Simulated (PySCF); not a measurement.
# C₄H₆ClNO: electronic excitations

What electronic excitations should C₄H₆ClNO (`C=N/C(=C\Cl)OC`) show?

Programs: PySCF 2.14.0, with density-fitted response routines of our own. Each step states its level of theory. These are calculated values for one molecule in the gas phase, unless marked as measured. Atoms are numbered from 0 throughout.

**1. The starting structure**

13 atoms, charge 0, multiplicity 1; geometry from: GFN2-xTB.

Bonds of the start (Å): C0–N1 1.26, N1–C2 1.37, C2–C3 1.35, C3–Cl4 1.72, C2–O5 1.36, O5–C6 1.41, C0–H7 1.09, C0–H8 1.08, C3–H9 1.08, C6–H10 1.09, C6–H11 1.09, C6–H12 1.09.

**2. TDDFT and polarisability: CAM-B3LYP/def2-SVPD**

Job settings and geometry (Å):

```
{"job": {"kind": "uv", "xc": "CAM-B3LYP", "basis": "def2-SVPD", "nstates": 8, "ntriplets": 3}, "charge": 0, "multiplicity": 1}
C     -1.632990     1.152050    -0.011440
N     -0.534169     0.678227    -0.401801
C     -0.066883    -0.583865    -0.133403
C     -0.773913    -1.726943    -0.215360
Cl    -2.460072    -1.786550    -0.536897
O      1.270062    -0.705812     0.083800
C      2.019928     0.493304     0.113214
H     -2.312868     0.669932     0.688657
H     -1.911213     2.127593    -0.384531
H     -0.283095    -2.683625    -0.177267
H      3.049807     0.185840     0.282726
H      1.939081     1.031393    -0.833731
H      1.691937     1.148941     0.924563
```

With the program's defaults for keys left out, this is: TDDFT CAM-B3LYP/def2-SVPD, vertical, gas phase, core orbitals frozen in the response.

Launch:

```
$ OMP_NUM_THREADS=1 python probes_run.py task.json out
```

The driver reads the jobs from task.json and runs them one after another.

Output:

```text
coarse grid: 11840 points
cycle   1  E = -745.5143923227  dE =  1.154e+00  |g| = 5.592e-01  |ddm| = 6.119e+00
cycle   2  E = -745.4978017401  dE =  1.659e-02  |g| = 6.765e-01  |ddm| = 1.945e+00
cycle   3  E = -745.5800916073  dE = -8.229e-02  |g| = 7.591e-02  |ddm| = 8.802e-01
cycle   4  E = -745.5810220700  dE = -9.305e-04  |g| = 3.729e-02  |ddm| = 1.487e-01
cycle   5  E = -745.5813471531  dE = -3.251e-04  |g| = 9.384e-03  |ddm| = 7.314e-02
cycle   6  E = -745.5813686420  dE = -2.149e-05  |g| = 3.190e-03  |ddm| = 2.049e-02
cycle   7  E = -745.5813709238  dE = -2.282e-06  |g| = 9.452e-04  |ddm| = 7.503e-03
final grid: 111016 points
cycle   8  E = -745.6850134235  dE = -3.119e-05  |g| = 4.502e-03  |ddm| = 7.515e-02
cycle   9  E = -745.6850115893  dE =  1.834e-06  |g| = 5.600e-03  |ddm| = 1.482e-02
cycle  10  E = -745.6850176671  dE = -6.078e-06  |g| = 6.305e-04  |ddm| = 7.375e-03
cycle  11  E = -745.6850177511  dE = -8.398e-08  |g| = 1.630e-04  |ddm| = 1.001e-03
cycle  12  E = -745.6850177567  dE = -5.651e-09  |g| = 6.826e-05  |ddm| = 3.078e-04
cycle  13  E = -745.6850177577  dE = -1.015e-09  |g| = 1.490e-05  |ddm| = 1.016e-04
cycle  14  E = -745.6850177578  dE = -7.276e-11  |g| = 3.720e-06  |ddm| = 3.438e-05
converged SCF energy = -745.6850177578

Static polarisability (au): isotropic 77.162, principal 52.468 81.445 97.574

Singlet excitations
state   eV       nm        f      main configurations
  1   3.8626    321.0   0.07076   H->L 0.85, H-1->L 0.12
  2   5.0574    245.2   0.02741   H-1->L 0.80, H->L 0.13
  3   5.7671    215.0   0.02305   H->L+1 0.48, H->L+2 0.28
  4   5.9170    209.5   0.02573   H->L+2 0.35, H->L+1 0.33, H->L+3 0.15
  5   6.5630    188.9   0.03675   H-2->L 0.37, H->L+5 0.26, H->L+3 0.15
  6   6.7651    183.3   0.01384   H->L+4 0.59, H-2->L 0.18
  7   6.8768    180.3   0.02873   H->L+3 0.41, H->L+2 0.17, H-2->L 0.17
  8   7.0277    176.4   0.15059   H->L+5 0.47, H-2->L 0.17, H->L+2 0.11

Triplet excitations (Tamm-Dancoff, eV): 2.7080 4.1791 4.8899
```

Wall time 66 s (1 thread of AMD EPYC, shared host); peak memory 0.89 GiB.

The orbitals next to the gap, with their largest atomic shares:

| orbital | eV | atoms |
| --- | --- | --- |
| HOMO−3 | -10.95 | O5 26 %, Cl4 20 %, C6 12 % |
| HOMO−2 | -10.43 | Cl4 69 %, N1 11 %, C3 8 % |
| HOMO−1 | -9.54 | N1 38 %, C0 12 %, O5 12 % |
| HOMO | -7.41 | C3 29 %, Cl4 20 %, C2 16 % |
| LUMO | -0.39 | C0 35 %, N1 25 %, C3 11 % |
| LUMO+1 | 1.24 | C0 21 %, C6 14 %, Cl4 11 % |
| LUMO+2 | 1.62 | Cl4 51 %, C6 12 %, O5 7 % |

With each of the 8 states as a Gaussian band of 0.4 eV half-width at 1/e, the curve within the window shown has maxima at 321 nm (ε 2,900), 243 nm (ε 1,200), 211 nm (ε 2,000), 178 nm (ε 8,000) L/(mol cm). Beyond the last state computed it falls off for lack of states. The curve at chosen wavelengths:

```csv
nm,ε (L/mol/cm)
169,3917
177,7984
186,5435
194,2512
203,1792
211,2000
219,1673
228,1166
236,1121
245,1160
253,958
261,630
270,387
278,432
287,824
295,1418
303,2082
312,2662
320,2864
329,2704
337,2309
345,1811
354,1262
362,857
371,520
379,318
```

Ground-state properties from the same run:

| property | computed |
| --- | --- |
| dipole moment (D) | 2.25 |
| polarisability (Å³) | 11.43 |
| HOMO–LUMO gap (eV) | 7.02 |
| −ε(HOMO) (eV) | 7.41 |

**3. Results**

| quantity | value |
| --- | --- |
| lowest singlet (CAM-B3LYP/def2-SVPD) | 3.86 eV (321 nm), f = 0.071 |
| brightest single state of those computed | state 8, 7.03 eV, f = 0.151 |
| lowest triplet | 2.71 eV |

**Reading.** The first singlet state (HOMO→LUMO 0.85, HOMO−1→LUMO 0.12) lies at 3.86 eV and is bright; of the 8 states computed, the strongest absorption comes from state 8 at 7.03 eV (the last computed, so partners may be missing). The lowest triplet lies 1.15 eV below the lowest singlet (triplets in Tamm-Dancoff, singlets in full TDDFT).
